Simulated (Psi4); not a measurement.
**BaF (SMILES [F][Ba]): UCAM-B3LYP/def2-TZVPD (core potential, sweep point 4)**

What is the vertical ionisation energy of BaF at UCAM-B3LYP/def2-TZVPD (core potential, sweep point 4)? 

The results are computed with Psi4 1.11.

### Step 1. The molecule

BaF: 2 atoms, total charge 0, spin state doublet. As SMILES, `[F][Ba]`. The coordinates come from a PBE0-D4/def2-TZVP relaxation.

Bond lengths: F1–Ba2 2.149 Å.

### Step 2. The energy at UCAM-B3LYP/def2-TZVPD (core potential, sweep point 4)

File baf.inp:

```
memory 1600 mb

molecule mol {
  0 2
  F      0.00000000     0.00000000    -0.15909604
  Ba     0.00000000     0.00000000     3.90135848
  units au
  symmetry c1
}

set {
  reference uks
  puream true
  scf_type pk
  dft_radial_points 99
  dft_spherical_points 590
  maxiter 100
}

energy("cam-b3lyp/def2-TZVPD")
```

Launch:

```sh
$ psi4 baf.inp baf.out -n 1
```

baf.out:

```text
[...]
    !!!  WARNING: ECP capability is in beta. Please check occupations closely.  !!!
[...]
  Running in c1 symmetry.
[...]
  Nuclear repulsion =   22.165006295896152
[...]
  Multiplicity = 2
[...]
  Nalpha       = 10
  Nbeta        = 9
[...]
    Number of basis functions: 80
[...]
   @UKS iter   1:  -125.22503564895140   -2.27781e-01   8.20331e-03 DIIS/ADIIS
[...]
   @UKS iter  10:  -125.38602247032787   -5.81722e-08   1.61075e-07 DIIS
[...]
   @S^2 Observed:                7.501138683E-01
[...]
    Orbital Energies [Eh]
    ---------------------
    Alpha Occupied:
       1A    -24.650988     2A     -1.396558     3A     -1.147739
       4A     -0.783835     5A     -0.783834     6A     -0.770898
       7A     -0.412189     8A     -0.412189     9A     -0.401673
      10A     -0.151495
    Alpha Virtual:
      11A     -0.010705    12A     -0.010705    13A      0.002144
      14A      0.010877    15A      0.010877    16A      0.038230
      17A      0.038230    18A      0.049065    19A      0.062689
      20A      0.071663    21A      0.071663    22A      0.097593
      23A      0.121942    24A      0.121942    25A      0.128424
[...]
  @UKS Final Energy:  -125.38602247032787
   => Energetics <=
    Nuclear Repulsion Energy =             22.1650062958961520
    One-Electron Energy =                -226.5860951918647856
    Two-Electron Energy =                  89.1871453694786283
    DFT Exchange-Correlation Energy =     -10.1520789438378589
    Empirical Dispersion Energy =           0.0000000000000000
    VV10 Nonlocal Energy =                  0.0000000000000000
    Total Energy =                       -125.3860224703278732
[...]
 Multipole Moments:
 ------------------------------------------------------------------------------------
     Multipole            Electronic (a.u.)      Nuclear  (a.u.)        Total (a.u.)
 ------------------------------------------------------------------------------------
 L = 1.  Multiply by 2.5417464519 to convert [e a0] to [Debye]
 Dipole X            :         -0.0000001            0.0000000           -0.0000001
 Dipole Y            :         -0.0000002            0.0000000           -0.0000002
 Dipole Z            :         28.3985397          -27.2026835            1.1958562
 Magnitude           :                                                    1.1958562
[...]
```

Wall time 11 s (1 thread of Intel Xeon at 2.70GHz, shared host); peak memory 0.56 GiB.

### Step 3. The singlet cation, same level

File input.in:

```
memory 1.6 GB

molecule system {
  1 1
  F      0.00000000     0.00000000    -0.15909604
  Ba     0.00000000     0.00000000     3.90135848
  units bohr
  symmetry c1
}

set {
  basis def2-TZVPD
  reference rks
  puream true
  scf_type pk
  dft_radial_points 99
  dft_spherical_points 590
}

E, wfn = energy("cam-b3lyp", return_wfn=True)
```

Launch:

```sh
$ psi4 input.in input.out -n 1
```

input.out:

```text
[...]
    !!!  WARNING: ECP capability is in beta. Please check occupations closely.  !!!
[...]
  Running in c1 symmetry.
[...]
  Nuclear repulsion =   22.165006295896152
[...]
  Multiplicity = 1
[...]
  Nalpha       = 9
  Nbeta        = 9
[...]
    Number of basis functions: 80
[...]
   @RKS iter   1:  -125.05029114553207   -5.30361e-02   8.15343e-03 ADIIS/DIIS
[...]
   @RKS iter   8:  -125.20814246625793   -8.42574e-09   2.08019e-07 DIIS
[...]
    Orbital Energies [Eh]
    ---------------------
    Doubly Occupied:
       1A    -24.821400     2A     -1.604863     3A     -1.317764
       4A     -0.992080     5A     -0.992080     6A     -0.973255
       7A     -0.579020     8A     -0.579020     9A     -0.572090
[...]
  @RKS Final Energy:  -125.20814246625793
   => Energetics <=
    Nuclear Repulsion Energy =             22.1650062958961520
    One-Electron Energy =                -223.0726921871033142
    Two-Electron Energy =                  85.7804449395793682
    DFT Exchange-Correlation Energy =     -10.0809015146301331
    Empirical Dispersion Energy =           0.0000000000000000
    VV10 Nonlocal Energy =                  0.0000000000000000
    Total Energy =                       -125.2081424662579252
[...]
 Multipole Moments:
 ------------------------------------------------------------------------------------
     Multipole            Electronic (a.u.)      Nuclear  (a.u.)        Total (a.u.)
 ------------------------------------------------------------------------------------
 L = 1.  Multiply by 2.5417464519 to convert [e a0] to [Debye]
 Dipole X            :          0.0000000            0.0000000            0.0000000
 Dipole Y            :          0.0000000            0.0000000            0.0000000
 Dipole Z            :         29.9500046          -27.2026835            2.7473212
 Magnitude           :                                                    2.7473212
[...]
```

It took 9 s on 1 thread of Intel Xeon at 2.70GHz, shared host; peak memory 0.56 GiB.

### Step 4. Summary of results

At UCAM-B3LYP/def2-TZVPD (core potential, sweep point 4):

| quantity | value |
| --- | --- |
| doublet BaF: total energy | -125.38602 Eh |
| doublet BaF: dipole moment | 3.04 D |
| doublet BaF: HOMO energy (highest over α and β) | -4.12 eV |
| doublet BaF: LUMO energy (lowest over α and β) | -1.30 eV |
| doublet BaF: ⟨S²⟩ | 0.750 |
| singlet cation: total energy | -125.20814 Eh |
| singlet cation: HOMO energy | -15.57 eV |
| singlet cation: LUMO energy | -5.56 eV |
| singlet cation: HOMO–LUMO gap | 10.01 eV |
| vertical ionisation energy (to the singlet cation) | 4.840 eV |

What this shows: The vertical ionisation energy comes to 4.84 eV (467 kJ/mol). 
